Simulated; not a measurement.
# Ga4As3P: the cell at several levels of theory, part 2 of 2

The system is an ordered 8-atom cell of Ga4As3P on the wurtzite lattice (Cm), a generated structure that needn't be the ground state.

Plane waves.

### 3 r2SCAN: cell and atoms

It starts from the cell of step 2.

input.yaml

```yaml
crystal:
  lattice:
    - [7.457288458, -2.004904732, 0.0287928806]
    - [7.457288458, 2.004904732, 0.0287928806]
    - [-3.2500744966, 0.0, 6.1269480674]
  atoms:
    - { symbol: P, position: [-1.17954e-05, -1.17954e-05, 0.665976351] }
    - { symbol: As, position: [0.7488128319, 0.7488128319, 0.0814895314] }
    - { symbol: Ga, position: [0.1830742703, 0.1830742703, 0.848765314] }
    - { symbol: Ga, position: [0.9377097551, 0.9377097551, 0.2774963454] }
    - { symbol: As, position: [0.5001995084, 0.5001995084, 0.1679585614] }
    - { symbol: As, position: [0.2519057063, 0.2519057063, 0.5853865979] }
    - { symbol: Ga, position: [0.687593682, 0.687593682, 0.355023822] }
    - { symbol: Ga, position: [0.4407160414, 0.4407160414, 0.767903477] }
kpoints:
  mp_grid: { grid: [6, 6, 4] }
hamiltonian:
  xc: r2scan
scf:
  occupations: { method: fermi_dirac, width: 0.02 }
relax:
  f_tol: 0.005
  cell: {}
```

Started as:

```sh
$ dft run input.yaml --threads 4 --pin off --max-ram 6451MiB --backend cpu --events-out ev --progress --plain --runs-dir out
```

Log:

```text
Warning: RAYON_NUM_THREADS=4 ignored (pool sized by the plan → 4); use --threads N
Engine: dft, aarch64-unknown-linux-gnu
Pseudopotentials: kind: paw
Pseudopotential: P, paw, valence charge 5, recommended cutoff 500 eV (meta_gga), P.paw
Pseudopotential: As, paw, valence charge 15, recommended cutoff 500 eV (meta_gga), As.paw
Pseudopotential: Ga, paw, valence charge 13, recommended cutoff 500 eV (meta_gga), Ga.paw
Functional definition: r2SCAN
  parameter k0 = 0.174
  parameter k1 = 0.065
  parameter a1 = 4.9479
  exchange = r2scan_x(k0 = k0, k1 = k1, a1 = a1)
  correlation = r2scan_c
Crystal: 8 atoms, lattice volume = 183.585 Å³
Basis set: ecut = 500 eV, 4639 PW (Γ), exchange–correlation on 240×240×216 points (64 copies of the dense FFT grid, shifted against one another)
Bands: 62, of which v1, the nominal top of the filled ones, is band 51 counted from 1 (50 counted from 0)
Symmetry: 2 space group operations
Space group: Cm (ITA 8), of the structure as read, at distance tolerance 5.7e-5 Å
k-points: 47 of 144 (time reversal used)
Non-local potential: P, projectors of the file, l = 0: 2, l = 1: 2, l = 2: 2
Non-local potential: As, projectors of the file, l = 0: 2, l = 1: 2, l = 2: 3, l = 3: 1
Non-local potential: Ga, projectors of the file, l = 0: 2, l = 1: 2, l = 2: 3, l = 3: 1
PAW form: soft (Blöchl's): semilocal exchange-correlation on the pseudo side does not see the compensation charge
PAW frozen core: P, regenerated for the run's functional (the file was generated under x = pbe(κ = 0.804, μ = 0.2195149727645171), c = pbe(β = 0.06672455060314922))
PAW frozen core: As, regenerated for the run's functional (the file was generated under x = pbe(κ = 0.804, μ = 0.2195149727645171), c = pbe(β = 0.06672455060314922))
PAW frozen core: Ga, regenerated for the run's functional (the file was generated under x = pbe(κ = 0.804, μ = 0.2195149727645171), c = pbe(β = 0.06672455060314922))
PAW one-centre angular grid: P, 302 points (default); XC on 160 Gauss nodes
PAW one-centre angular grid: As, 590 points (default); XC on 160 Gauss nodes
PAW one-centre angular grid: Ga, 590 points (default); XC on 160 Gauss nodes
Initial density: superposition of atomic densities (neutral atoms: chi_scale 0, normalization atom), corrected by the library's trained network
Initial wavefunctions: pseudopotential atomic-orbital guess
Functional: x = r2scan, c = r2scan; τ floored in thin density (d = 2e-4 eV/Å³)
SCF iter   1: F=—  HF=-30517.518243 eV  |F-HF|=—  |Δ(HF+E_count)|=         —  Δρ=8.29e-3  dr2=6.01e-2  dr2_τ=1.73e-2  ethr=1.77e-3  ⟨swp⟩=6.5  Hψ=11263  notcnv=0  defer=2
preconditioner: auto → Resta (q_TF=auto, 2.474 Å⁻¹)  ε∞=3.4  [insulator: Δε(μ)=0.908 eV  Ē_g=15.074 eV  σ=0.020 eV  W_gap=1.00  n_scr=46 (ndim 8)  ℏωp=23.3 eV  f_vac=0.073  D(μ)=0.00/eV (n_scr^D=0)  ε∞_Penn≈3.4]
SCF iter   2: F=—  HF=-30517.544721 eV  |F-HF|=—  |Δ(HF+E_count)|=   2.65e-2  Δρ=2.11e-3  dr2=5.16e-3  dr2_τ=2.48e-4  ethr=5.89e-5  ⟨swp⟩=3.0  Hψ=6277  notcnv=0  defer=269
SCF iter   3: F=—  HF=-30517.543752 eV  |F-HF|=—  |Δ(HF+E_count)|=   9.69e-4  Δρ=1.84e-3  dr2=2.68e-3  dr2_τ=2.76e-5  ethr=5.06e-6  ⟨swp⟩=2.0  Hψ=4584  notcnv=0  defer=175
automatic band count: iteration 3 solves 60 bands in place of 62: the levels show a gap, and the empty bands left out lie too high to hold charge; the band table lists the bands solved (type scf.n_extra_bands for more)
SCF iter   4: F=—  HF=-30517.544204 eV  |F-HF|=—  |Δ(HF+E_count)|=   4.53e-4  Δρ=3.60e-4  dr2=2.03e-4  dr2_τ=3.13e-6  ethr=2.63e-6  ⟨swp⟩=2.8  Hψ=5108  notcnv=0  defer=175
SCF iter   5: F=—  HF=-30517.544181 eV  |F-HF|=—  |Δ(HF+E_count)|=   2.31e-5  Δρ=9.40e-5  dr2=1.41e-5  dr2_τ=4.09e-7  ethr=1.99e-7  ⟨swp⟩=2.0  Hψ=5042  notcnv=0  defer=175
SCF iter   6: F=—  HF=-30517.544152 eV  |F-HF|=—  |Δ(HF+E_count)|=   2.92e-5  Δρ=3.64e-5  dr2=2.96e-6  dr2_τ=7.48e-8  ethr=1.38e-8  ⟨swp⟩=3.0  Hψ=5789  notcnv=0  defer=175
SCF iter   7: F=—  HF=-30517.544154 eV  |F-HF|=—  |Δ(HF+E_count)|=   2.63e-6  Δρ=6.37e-6  dr2=1.19e-7  dr2_τ=1.15e-9  ethr=2.90e-9  ⟨swp⟩=2.0  Hψ=3397  notcnv=0  defer=175
SCF iter   8: F=-30517.544155 eV  HF=-30517.544155 eV  |F-HF|=1.34e-8  |Δ(HF+E_count)|=   8.54e-8  Δρ=2.08e-6  dr2=6.83e-9  dr2_τ=8.52e-11  ethr=9.80e-11  ⟨swp⟩=5.0  Hψ=10015  notcnv=0
SCF 1 converged in 8 iterations: F = -30517.544155 eV  dr2 = 6.83e-9
relax step   1: F+E_penalty+E_count = -30517.54415457 eV  Δ(F+E_penalty+E_count) = +0.000e0 eV  max|allowed force component| = 4.936e-2 eV/Å  Δτ_max = 0.0000 Å  P = -2.634 GPa  Ω = 183.585 Å³  (8 SCF iters, dr2 threshold 1.00e-7 eV, accepted)
Crystal: 8 atoms, lattice volume = 177.191 Å³
Basis set: ecut = 500 eV, 4505 PW (Γ), exchange–correlation on 240×240×216 points (64 copies of the dense FFT grid, shifted against one another)
Initial density: handed on by an earlier stage of this run
Initial wavefunctions: those handed on with the density
iter 1 solved again at ethr=5.02e-6 eV; its pass at ethr=3.10e-3 eV (dr2=5.12e-3 eV) is discarded
SCF iter   1: F=—  HF=-30517.561444 eV  |F-HF|=—  |Δ(HF+E_count)|=         —  Δρ=1.54e-3  dr2=5.18e-3  dr2_τ=9.92e-3  ethr=5.02e-6  ⟨swp⟩=2.6  Hψ=13387  notcnv=0
automatic band count: iteration 1 solves 59 bands in place of 62: the levels show a gap, and the empty bands left out lie too high to hold charge; the band table lists the bands solved (type scf.n_extra_bands for more)
preconditioner: auto → Resta (q_TF=auto, 2.488 Å⁻¹)  ε∞=3.7  [insulator: Δε(μ)=1.134 eV  Ē_g=14.496 eV  σ=0.020 eV  W_gap=1.00  n_scr=46 (ndim 8)  ℏωp=23.7 eV  f_vac=0.057  D(μ)=0.00/eV (n_scr^D=0)  ε∞_Penn≈3.7]
SCF iter   2: F=—  HF=-30517.603406 eV  |F-HF|=—  |Δ(HF+E_count)|=   4.20e-2  Δρ=1.12e-3  dr2=2.81e-3  dr2_τ=1.66e-5  ethr=5.02e-6  ⟨swp⟩=3.3  Hψ=5225  notcnv=0
SCF iter   3: F=—  HF=-30517.603296 eV  |F-HF|=—  |Δ(HF+E_count)|=   1.11e-4  Δρ=5.22e-4  dr2=6.45e-4  dr2_τ=6.02e-6  ethr=2.75e-6  ⟨swp⟩=2.0  Hψ=3399  notcnv=0
SCF iter   4: F=—  HF=-30517.603334 eV  |F-HF|=—  |Δ(HF+E_count)|=   3.86e-5  Δρ=2.25e-4  dr2=4.39e-5  dr2_τ=1.12e-6  ethr=6.32e-7  ⟨swp⟩=2.0  Hψ=5170  notcnv=0
SCF iter   5: F=—  HF=-30517.603303 eV  |F-HF|=—  |Δ(HF+E_count)|=   3.17e-5  Δρ=8.60e-5  dr2=1.70e-5  dr2_τ=1.50e-7  ethr=4.30e-8  ⟨swp⟩=2.0  Hψ=5170  notcnv=0
SCF iter   6: F=—  HF=-30517.603303 eV  |F-HF|=—  |Δ(HF+E_count)|=   4.01e-8  Δρ=4.64e-5  dr2=3.78e-6  dr2_τ=2.84e-8  ethr=1.66e-8  ⟨swp⟩=2.0  Hψ=4463  notcnv=0
SCF iter   7: F=-30517.603302 eV  HF=-30517.603302 eV  |F-HF|=2.21e-7  |Δ(HF+E_count)|=   8.64e-8  Δρ=1.68e-5  dr2=6.01e-7  dr2_τ=3.47e-9  ethr=7.84e-10  ⟨swp⟩=3.3  Hψ=11089  notcnv=0
SCF 2 converged in 7 iterations: F = -30517.603302 eV  dr2 = 6.01e-7
relax step   2: F+E_penalty+E_count = -30517.60330221 eV  Δ(F+E_penalty+E_count) = -5.915e-2 eV  max|allowed force component| = 6.363e-2 eV/Å  Δτ_max = 0.0104 Å  P = -0.173 GPa  Ω = 177.191 Å³  energy of the carried Pulay correction = +1.569e-3 eV  (7 SCF iters, dr2 threshold 8.00e-7 eV, accepted)
Crystal: 8 atoms, lattice volume = 176.719 Å³
Basis set: ecut = 500 eV, 4501 PW (Γ), exchange–correlation on 240×240×216 points (64 copies of the dense FFT grid, shifted against one another)
iter 1 solved again at ethr=4.23e-7 eV; its pass at ethr=3.10e-3 eV (dr2=4.31e-4 eV) is discarded
SCF iter   1: F=—  HF=-30517.602753 eV  |F-HF|=—  |Δ(HF+E_count)|=         —  Δρ=6.31e-4  dr2=4.17e-4  dr2_τ=6.29e-4  ethr=4.23e-7  ⟨swp⟩=2.6  Hψ=12372  notcnv=0
automatic band count: iteration 1 solves 59 bands in place of 62: the levels show a gap, and the empty bands left out lie too high to hold charge; the band table lists the bands solved (type scf.n_extra_bands for more)
preconditioner: auto → Resta (q_TF=auto, 2.489 Å⁻¹)  ε∞=3.7  [insulator: Δε(μ)=1.173 eV  Ē_g=14.494 eV  σ=0.020 eV  W_gap=1.00  n_scr=46 (ndim 8)  ℏωp=23.7 eV  f_vac=0.062  D(μ)=0.00/eV (n_scr^D=0)  ε∞_Penn≈3.7]
SCF iter   2: F=—  HF=-30517.604052 eV  |F-HF|=—  |Δ(HF+E_count)|=   1.30e-3  Δρ=3.59e-4  dr2=1.02e-4  dr2_τ=1.62e-6  ethr=4.09e-7  ⟨swp⟩=2.0  Hψ=4648  notcnv=0
SCF iter   3: F=—  HF=-30517.604021 eV  |F-HF|=—  |Δ(HF+E_count)|=   3.09e-5  Δρ=1.41e-4  dr2=2.47e-5  dr2_τ=1.42e-7  ethr=1.00e-7  ⟨swp⟩=2.3  Hψ=3554  notcnv=0
SCF iter   4: F=—  HF=-30517.604026 eV  |F-HF|=—  |Δ(HF+E_count)|=   4.86e-6  Δρ=3.08e-5  dr2=1.61e-6  dr2_τ=2.71e-8  ethr=2.42e-8  ⟨swp⟩=2.0  Hψ=3963  notcnv=0
SCF iter   5: F=—  HF=-30517.604026 eV  |F-HF|=—  |Δ(HF+E_count)|=   5.04e-7  Δρ=1.38e-5  dr2=3.66e-7  dr2_τ=6.34e-9  ethr=2.48e-10  ⟨swp⟩=5.0  Hψ=10833  notcnv=0
SCF iter   6: F=-30517.604026 eV  HF=-30517.604026 eV  |F-HF|=2.36e-8  |Δ(HF+E_count)|=   2.13e-8  Δρ=3.85e-6  dr2=3.30e-8  dr2_τ=9.84e-10  ethr=2.48e-10  ⟨swp⟩=4.7  Hψ=9545  notcnv=0
SCF 3 converged in 6 iterations: F = -30517.604026 eV  dr2 = 3.30e-8
relax step   3: F+E_penalty+E_count = -30517.60402566 eV  Δ(F+E_penalty+E_count) = -7.235e-4 eV  max|allowed force component| = 1.820e-2 eV/Å  Δτ_max = 0.0075 Å  P = +0.023 GPa  Ω = 176.719 Å³  energy of the carried Pulay correction = +1.687e-3 eV  (6 SCF iters, dr2 threshold 2.53e-7 eV, accepted)
Crystal: 8 atoms, lattice volume = 176.771 Å³
iter 1 solved again at ethr=2.03e-8 eV; its pass at ethr=3.10e-3 eV (dr2=2.07e-5 eV) is discarded
SCF iter   1: F=—  HF=-30517.604039 eV  |F-HF|=—  |Δ(HF+E_count)|=         —  Δρ=1.43e-4  dr2=2.01e-5  dr2_τ=3.14e-5  ethr=2.03e-8  ⟨swp⟩=3.9  Hψ=12398  notcnv=0
automatic band count: iteration 1 solves 59 bands in place of 62: the levels show a gap, and the empty bands left out lie too high to hold charge; the band table lists the bands solved (type scf.n_extra_bands for more)
preconditioner: auto → Resta (q_TF=auto, 2.489 Å⁻¹)  ε∞=3.7  [insulator: Δε(μ)=1.178 eV  Ē_g=14.491 eV  σ=0.020 eV  W_gap=1.00  n_scr=46 (ndim 8)  ℏωp=23.7 eV  f_vac=0.063  D(μ)=0.00/eV (n_scr^D=0)  ε∞_Penn≈3.7]
SCF iter   2: F=—  HF=-30517.604059 eV  |F-HF|=—  |Δ(HF+E_count)|=   2.01e-5  Δρ=8.18e-5  dr2=5.12e-6  dr2_τ=8.12e-8  ethr=1.97e-8  ⟨swp⟩=2.0  Hψ=4455  notcnv=0
SCF iter   3: F=—  HF=-30517.604060 eV  |F-HF|=—  |Δ(HF+E_count)|=   4.19e-7  Δρ=3.01e-5  dr2=1.09e-6  dr2_τ=5.90e-9  ethr=5.02e-9  ⟨swp⟩=2.3  Hψ=3638  notcnv=0
SCF iter   4: F=—  HF=-30517.604060 eV  |F-HF|=—  |Δ(HF+E_count)|=   2.13e-7  Δρ=5.76e-6  dr2=6.02e-8  dr2_τ=1.12e-9  ethr=1.07e-9  ⟨swp⟩=2.1  Hψ=3939  notcnv=0
SCF iter   5: F=-30517.604060 eV  HF=-30517.604060 eV  |F-HF|=7.64e-9  |Δ(HF+E_count)|=   1.42e-8  Δρ=2.66e-6  dr2=1.31e-8  dr2_τ=2.37e-10  ethr=2.03e-11  ⟨swp⟩=5.0  Hψ=10658  notcnv=0
SCF 4 converged in 5 iterations: F = -30517.604060 eV  dr2 = 1.31e-8
relax step   4: F+E_penalty+E_count = -30517.60405982 eV  Δ(F+E_penalty+E_count) = -3.416e-5 eV  max|allowed force component| = 1.543e-3 eV/Å  Δτ_max = 0.0017 Å  P = +0.002 GPa  Ω = 176.771 Å³  energy of the carried Pulay correction = +1.674e-3 eV  (5 SCF iters, dr2 threshold 2.07e-8 eV, accepted)
Basis set: ecut = 500 eV, 4501 PW (Γ), exchange–correlation on 240×240×200 points (64 copies of the dense FFT grid, shifted against one another)
Initial wavefunctions: pseudopotential atomic-orbital guess (no wavefunctions were taken with the density)
iter 1 solved again at ethr=3.20e-7 eV; its pass at ethr=3.10e-3 eV (dr2=3.27e-4 eV) is discarded
SCF iter   1: F=—  HF=-30517.602519 eV  |F-HF|=—  |Δ(HF+E_count)|=         —  Δρ=4.47e-5  dr2=1.25e-6  dr2_τ=7.30e-7  ethr=3.20e-7  ⟨swp⟩=3.9  Hψ=18700  notcnv=0
preconditioner: auto → Resta (q_TF=auto, 2.489 Å⁻¹)  ε∞=3.5  [insulator: Δε(μ)=1.178 eV  Ē_g=15.105 eV  σ=0.020 eV  W_gap=1.00  n_scr=46 (ndim 8)  ℏωp=23.7 eV  f_vac=0.062  D(μ)=0.00/eV (n_scr^D=0)  ε∞_Penn≈3.5]
SCF iter   2: F=—  HF=-30517.602529 eV  |F-HF|=—  |Δ(HF+E_count)|=   9.90e-6  Δρ=3.27e-5  dr2=8.77e-7  dr2_τ=2.45e-8  ethr=1.22e-9  ⟨swp⟩=2.5  Hψ=4692  notcnv=0
SCF iter   3: F=—  HF=-30517.602529 eV  |F-HF|=—  |Δ(HF+E_count)|=   1.76e-7  Δρ=4.38e-6  dr2=2.21e-8  dr2_τ=2.93e-9  ethr=8.59e-10  ⟨swp⟩=2.0  Hψ=4606  notcnv=0
SCF iter   4: F=—  HF=-30517.602529 eV  |F-HF|=—  |Δ(HF+E_count)|=   7.70e-8  Δρ=1.88e-6  dr2=4.21e-9  dr2_τ=3.58e-11  ethr=2.17e-11  ⟨swp⟩=2.1  Hψ=4609  notcnv=0
SCF iter   5: F=—  HF=-30517.602529 eV  |F-HF|=—  |Δ(HF+E_count)|=   1.61e-9  Δρ=5.31e-7  dr2=1.91e-10  dr2_τ=1.42e-11  ethr=4.13e-12  ⟨swp⟩=2.0  Hψ=4705  notcnv=0
SCF iter   6: F=-30517.602529 eV  HF=-30517.602529 eV  |F-HF|=7.28e-12  |Δ(HF+E_count)|=  4.80e-10  Δρ=2.58e-7  dr2=6.29e-11  dr2_τ=1.62e-12  ethr=1.00e-12  ⟨swp⟩=5.0  Hψ=10857  notcnv=0
SCF 5 converged in 6 iterations: F = -30517.602529 eV  dr2 = 6.29e-11
relax step   5: F+E_penalty+E_count = -30517.60252932 eV  Δ(F+E_penalty+E_count) = +1.530e-3 eV  max|allowed force component| = 1.552e-3 eV/Å  Δτ_max = 0.0000 Å  P = -0.005 GPa  Ω = 176.771 Å³  stress off target by 1.01e-2 GPa  SCF on the basis re-selected at this cell (its energy is not comparable with the rows above)  (6 SCF iters)
basis re-selected at this cell: Δ(F+E_penalty+E_count) = +1.530e-3 eV, ΔP = -0.007 GPa vs the last step (what re-selecting the basis moved, of the pressure what is left beyond the Pulay correction that the steps carried, after the strain that the cell walked since its last selection, with what the two solves' SCF thresholds leave and, on support functions, any second-order correction that the steps lacked; it is no measure of the basis error at this ecutwfc). The dense FFT grid was sized anew with the basis: this SCF ran on 60×60×50 points, the steps before it on 60×60×54, so part of this shift can come from that change (see relax.cell in the input reference). This SCF's stress stands 1.01e-2 GPa from its target on what of the cell is left free (relax.cell.stress_tol is 5.00e-2 GPa) and its largest allowed force component is 1.55e-3 eV/Å (relax.f_tol is 5.00e-3 eV/Å): within both
SCF converged after 6 iterations
Free energy (F): -30517.602529 eV
Harris-Foulkes:  -30517.602529 eV  (|F-HF|=7.28e-12)
Internal energy: -30517.602529 eV  (E = F + TS)
E sigma→0 (E₀):  -30517.602529 eV
Fermi energy:    8.367195 eV
--- Per-component energies (eV) ---
  E_band       = -1068.904283
  E_kinetic    = 840.763929
  E_local      = -14361.376146  (includes V_loc(G=0)·N_el)
  E_nonlocal   = -268.045095
  E_hartree    = 7149.078560
  E_xc         = -530.504275
  E_vxc        = -556.109032  (∫ρ·V_xc dr)
  E_paw        = -14136.331412  (= ΣΔE_a)
  E_vpaw       = -1050.803630  (= ΣTr[D̂ρ^β])
  E_aug_tail   = -0.000179  (compensation charges beyond the density's cutoff)
  E_vtau       = 28.508983  (kinetic-family band-sum trace: ∫τ·v_τ [+ j·A + Jᵃ·Aᵃ] dr)
  E_ewald      = -9204.112567
  E_core_change = -7.075345  (= ΣΔE_core)
  E_smearing   = -0.000000  (= −TS)
  E_closure    = 0.000000  (closes the sum)
  Σ components = -30517.602529   (vs F -30517.602529, Δ=0.00e0)
--- Forces (eV/Å), atoms counted from 1 ---
  atom   1  P     -0.00075105     0.00000000    -0.00013766
  atom   2  As     0.00030950     0.00000000    -0.00075015
  atom   3  Ga     0.00058612     0.00000000     0.00057431
  atom   4  Ga    -0.00004229     0.00000000     0.00044324
  atom   5  As    -0.00103616     0.00000000    -0.00155249
  atom   6  As     0.00044148     0.00000000     0.00112552
  atom   7  Ga     0.00058771     0.00000000     0.00039899
  atom   8  Ga    -0.00009471     0.00000000    -0.00010294
  max |Σ_I F_I| component: 1.19e-6 eV/Å
--- Stress (GPa, compression-positive) ---
       -0.008504       0.000000      -0.002449
        0.000000      -0.001080      -0.000000
       -0.002449      -0.000000      -0.006432
  P = ⅓ Tr σ = -0.0053 GPa (-0.053 kbar)
--- Relaxed structure (4 steps of the walk, 4 accepted, 1 SCFs on fresh bases) ---
  F+E_penalty+E_count = -30517.60252932 eV   max|allowed force component| = 1.552e-3 eV/Å   (the final SCF, on the basis selected at the relaxed cell)
  cell:  # Å, volume = 176.7711 Å³
    - [7.367576118259074, -1.9787573924429345, 0.031213110879287173]
    - [7.367576118259074, 1.9787573924429345, 0.03121311087928716]
    - [-3.2086864573832923, -1.2695871564360657e-17, 6.049076925345247]
  atoms:
    - { symbol: P, position: [6.438938443611986e-5, 6.438938443611986e-5, 0.666123675572903] }
    - { symbol: As, position: [0.7490103980110201, 0.7490103980110201, 0.08173806255921233] }
    - { symbol: Ga, position: [0.183267191375688, 0.183267191375688, 0.8490054837782657] }
    - { symbol: Ga, position: [0.9376267241502354, 0.9376267241502354, 0.277043392125764] }
    - { symbol: As, position: [0.5002679477690105, 0.5002679477690105, 0.16791667740560867] }
    - { symbol: As, position: [0.2518607892809826, 0.2518607892809826, 0.5853537582643764] }
    - { symbol: Ga, position: [0.6874823518266846, 0.6874823518266846, 0.3548370790664352] }
    - { symbol: Ga, position: [0.4404202082019435, 0.4404202082019435, 0.767981871327435] }
```

Wall time 2 min (4 threads of Arm Neoverse V1, shared host); peak memory 1.5 GiB.

Step by step:

| step | energy change (meV/atom) | largest force (eV/Å) | pressure (GPa) | volume (Å³/atom) |
| --- | --- | --- | --- | --- |
| 1 | 0.0 | 0.0494 | -2.63 | 22.948 |
| 2 | -7.4 | 0.0636 | -0.17 | 22.149 |
| 3 | -7.5 | 0.0182 | 0.02 | 22.090 |
| 4 | -7.5 | 0.0015 | 0.00 | 22.096 |
| 5 | -7.3 | 0.0016 | -0.01 | 22.096 |

Step 5 solves the same cell on a plane-wave basis chosen anew, so the energy can jump there without a move.

The table lists every geometry solved, with passes on a fresh basis, whose energies don't compare exactly with the rows above.

```
                        before    after   change
                a (Å)   14.912   14.733  -1.20 %
                b (Å)    4.010    3.958  -1.30 %
                c (Å)    6.936    6.847  -1.27 %
                β (°)  117.705  117.685  -0.02 %
     volume (Å³/atom)   22.948   22.096  -3.71 %
shortest distance (Å)    2.407    2.380  -1.11 %
          space group       Cm       Cm     same
```

### 4 The cells side by side

This closing draws on all 2 parts.

| level | a (Å) | b (Å) | c (Å) | β (°) | volume (Å³/atom) | space group | SCF geometries |
| --- | --- | --- | --- | --- | --- | --- | --- |
| PBE | 14.912 | 4.010 | 6.936 | 117.705 | 22.948 | Cm | 8 |
| r2SCAN | 14.733 | 3.958 | 6.847 | 117.685 | 22.096 | Cm | 5 |

What this shows: The first relaxation changed the volume by +15.4 % from the start. r2SCAN gives the smallest cell and PBE the largest; they differ by 3.9 % in volume, a mean of 1.3 % in length.
